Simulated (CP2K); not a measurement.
# PM6 run of CH2NSn (SMILES N#[C][SnH2])

What is the energy change on altering one bond length of CH2NSn at PM6? 

The calculation is run with CP2K 2026.2.

1 further run of the same task is left out (set aside as unsound or not needed).

## Step 1: Starting point

CH2NSn: 5 atoms, total charge 0, spin state doublet. As SMILES, `N#[C][SnH2]`. The coordinates come from a PBE0-D4/def2-TZVP relaxation.

Bond lengths: N1–C2 1.154 Å, C2–Sn3 2.115 Å, Sn3–H4 1.710 Å, Sn3–H5 1.710 Å. Angles: N1–C2–Sn3 175.8°, C2–Sn3–H4 105.7°, C2–Sn3–H5 105.7°, H4–Sn3–H5 113.6°.

## Step 2: The energy at PM6

Contents of molecule.xyz:

```xyz
5

N      0.833800    -1.535700     1.665600
C      0.506000    -0.851500     0.796000
Sn     0.009600     0.331100    -0.886300
H     -1.648500     0.038200    -1.184000
H      0.349000     1.944400    -0.432600
```

Contents of calc.inp:

```
&GLOBAL
    PROJECT_NAME calc
    RUN_TYPE ENERGY
    PRINT_LEVEL MEDIUM
&END GLOBAL
&FORCE_EVAL
    METHOD QS
    &DFT
        MULTIPLICITY 2
        UKS T
        &QS
            METHOD PM6
            EPS_DEFAULT 1.0E-10
            &SE
                &COULOMB
                    CUTOFF [angstrom] 50
                    RC_RANGE [angstrom] 0
                &END COULOMB
                &EXCHANGE
                    CUTOFF [angstrom] 50
                    RC_RANGE [angstrom] 0
                &END EXCHANGE
            &END SE
        &END QS
        &POISSON
            PERIODIC NONE
            POISSON_SOLVER ANALYTIC
        &END POISSON
        &SCF
            SCF_GUESS ATOMIC
            EPS_SCF 1.0E-07
            MAX_SCF 40
            &OT
                MINIMIZER DIIS
                PRECONDITIONER FULL_ALL
            &END OT
            &OUTER_SCF
                EPS_SCF 1.0E-07
                MAX_SCF 10
            &END OUTER_SCF
        &END SCF
        ! extra output
        &PRINT
            &MOMENTS
                PERIODIC F
                REFERENCE COM
                MAX_MOMENT 1
            &END MOMENTS
            &MO_CUBES
                NLUMO 1
                NHOMO -1
                WRITE_CUBE F
            &END MO_CUBES
            &HIRSHFELD OFF
            &END HIRSHFELD
        &END PRINT
    &END DFT
    &SUBSYS
        &CELL
            ABC 12.5 13.5 12.8
            PERIODIC NONE
        &END CELL
        &TOPOLOGY
            COORD_FILE_NAME molecule.xyz
            COORD_FILE_FORMAT XYZ
            &CENTER_COORDINATES
            &END CENTER_COORDINATES
        &END TOPOLOGY
    &END SUBSYS
&END FORCE_EVAL
```

The run is started by

```sh
$ OMP_NUM_THREADS=1 cp2k.psmp -i calc.inp > calc.out 2>&1
```

Output:

```text
CP2K| version string:                                       CP2K version 2026.2
[...]
 GLOBAL| Method name                                                        CP2K
[...]
 GLOBAL| Run type                                                         ENERGY
[...]
                             - Atoms:                                          5
[...]
                             - Spherical basis functions:                     14
[...]
 Number of electrons:                                                          8
[...]
     1 OT DIIS     0.15E+00    0.0     0.19860915       -12.1258210613 -1.21E+01
[...]
     5 OT DIIS     0.15E+00    0.0     0.00000004       -14.7016144193 -1.63E-12
  *** SCF run converged in     5 steps ***
  Core-core repulsion energy [eV]:                            501.13348313677136
  Core Hamiltonian energy [eV]:                              -624.32321185909370
  Two-electron integral energy [eV]:                         -553.72308910310744
  Electronic energy [eV]:                                    -901.18475641064754
  Total energy [eV]:                                         -400.05127327387612
  Atomic reference energy [eV]:                               403.94658941532185
  Heat of formation [kcal/mol]:                                89.82813131724369
[...]
 SE_DIPOLE| Moment [Debye]          1.56740879      -2.90796995       3.22021558
 SE_DIPOLE| Derivative [a.u.]       0.00000000       0.00000000       0.00000000
 *** WARNING in qs_scf_post_se.F:140 :: Printing of MO cube files not ***
 *** implemented for Semi-Empirical method.                           ***
 ENERGY| Total FORCE_EVAL ( QS ) energy [hartree]            -14.701614419271365
[...]
```

It took 0.9 s on 1 thread of Arm Neoverse V1, shared host.

## Step 3: The distorted shape at the same level

Contents of molecule.xyz:

```xyz
5

N      1.331276    -1.447822     1.754918
C      1.003476    -0.763622     0.885318
Sn     0.507076     0.418978    -0.796982
H     -1.648500     0.038200    -1.184000
H      0.846476     2.032278    -0.343282
```

Contents of gas.inp:

```
&GLOBAL
  PROJECT_NAME gas
  RUN_TYPE ENERGY
  PRINT_LEVEL MEDIUM
&END

&FORCE_EVAL
  METHOD Quickstep
  &DFT
    MULTIPLICITY 2
    SPIN_POLARIZED T
    &QS
      METHOD PM6
      EPS_DEFAULT 1.0E-10
      &SE
        &COULOMB
          CUTOFF [angstrom] 50
          RC_RANGE [angstrom] 0
        &END
        &EXCHANGE
          CUTOFF [angstrom] 50
          RC_RANGE [angstrom] 0
        &END
      &END
    &END
    &POISSON
      PERIODIC NONE
      POISSON_SOLVER ANALYTIC
    &END
    &SCF
      SCF_GUESS ATOMIC
      EPS_SCF 1.0E-07
      MAX_SCF 40
      &OT
        MINIMIZER DIIS
        PRECONDITIONER FULL_ALL
      &END
      &OUTER_SCF
        EPS_SCF 1.0E-07
        MAX_SCF 10
      &END
    &END
    &PRINT
      &MOMENTS
        PERIODIC F
        REFERENCE COM
        MAX_MOMENT 1
      &END
      &MO_CUBES
        NLUMO 1
        NHOMO -1
        WRITE_CUBE F
      &END
      &HIRSHFELD OFF
      &END
    &END
  &END
  &SUBSYS
    &CELL
      ABC 13 13.5 12.9
      PERIODIC NONE
    &END
    &TOPOLOGY
      COORD_FILE_NAME molecule.xyz
      COORD_FILE_FORMAT XYZ
      &CENTER_COORDINATES
      &END
    &END
  &END
&END
```

The run is started by

```sh
$ OMP_NUM_THREADS=1 cp2k.psmp -i gas.inp > gas.out 2>&1
```

Output:

```text
CP2K| version string:                                       CP2K version 2026.2
[...]
 GLOBAL| Method name                                                        CP2K
[...]
 GLOBAL| Run type                                                         ENERGY
[...]
                             - Atoms:                                          5
[...]
                             - Spherical basis functions:                     14
[...]
 Number of electrons:                                                          8
[...]
     1 OT DIIS     0.15E+00    0.0     0.19067762       -12.2357662742 -1.22E+01
[...]
     9 OT DIIS     0.15E+00    0.0     0.00000004       -14.6546456218 -3.12E-12
  *** SCF run converged in     9 steps ***
  Core-core repulsion energy [eV]:                            490.86235800090100
  Core Hamiltonian energy [eV]:                              -621.59630913356114
  Two-electron integral energy [eV]:                         -536.07847232637755
  Electronic energy [eV]:                                    -889.63554529674991
  Total energy [eV]:                                         -398.77318729584886
  Atomic reference energy [eV]:                               403.94658941532185
  Heat of formation [kcal/mol]:                               119.30149648198991
[...]
 SE_DIPOLE| Moment [Debye]          1.27785448      -3.17727269       2.62658464
 SE_DIPOLE| Derivative [a.u.]       0.00000000       0.00000000       0.00000000
 *** WARNING in qs_scf_post_se.F:140 :: Printing of MO cube files not ***
 *** implemented for Semi-Empirical method.                           ***
 ENERGY| Total FORCE_EVAL ( QS ) energy [hartree]            -14.654645621772325
[...]
```

Wall time 0.96 s (1 thread of Arm Neoverse V1, shared host).

## Step 4: Results

At PM6:

| quantity | value |
| --- | --- |
| first shape: total energy | -14.70161 Eh |
| first shape: dipole moment | 4.61 D |
| first shape: heat of formation | 89.8 kcal/mol |
| distorted shape: total energy | -14.65465 Eh |
| distorted shape: dipole moment | 4.32 D |
| distorted shape: heat of formation | 119.3 kcal/mol |
| energy change with the Sn3–H4 bond stretched from 1.710 to 2.223 Å | 1.278 eV |

**Reading.** With the Sn3–H4 bond stretched from 1.710 to 2.223 Å the energy rises by 1.28 eV (29 kcal/mol). The first shape isn't relaxed at this level, so the change isn't measured from a minimum.
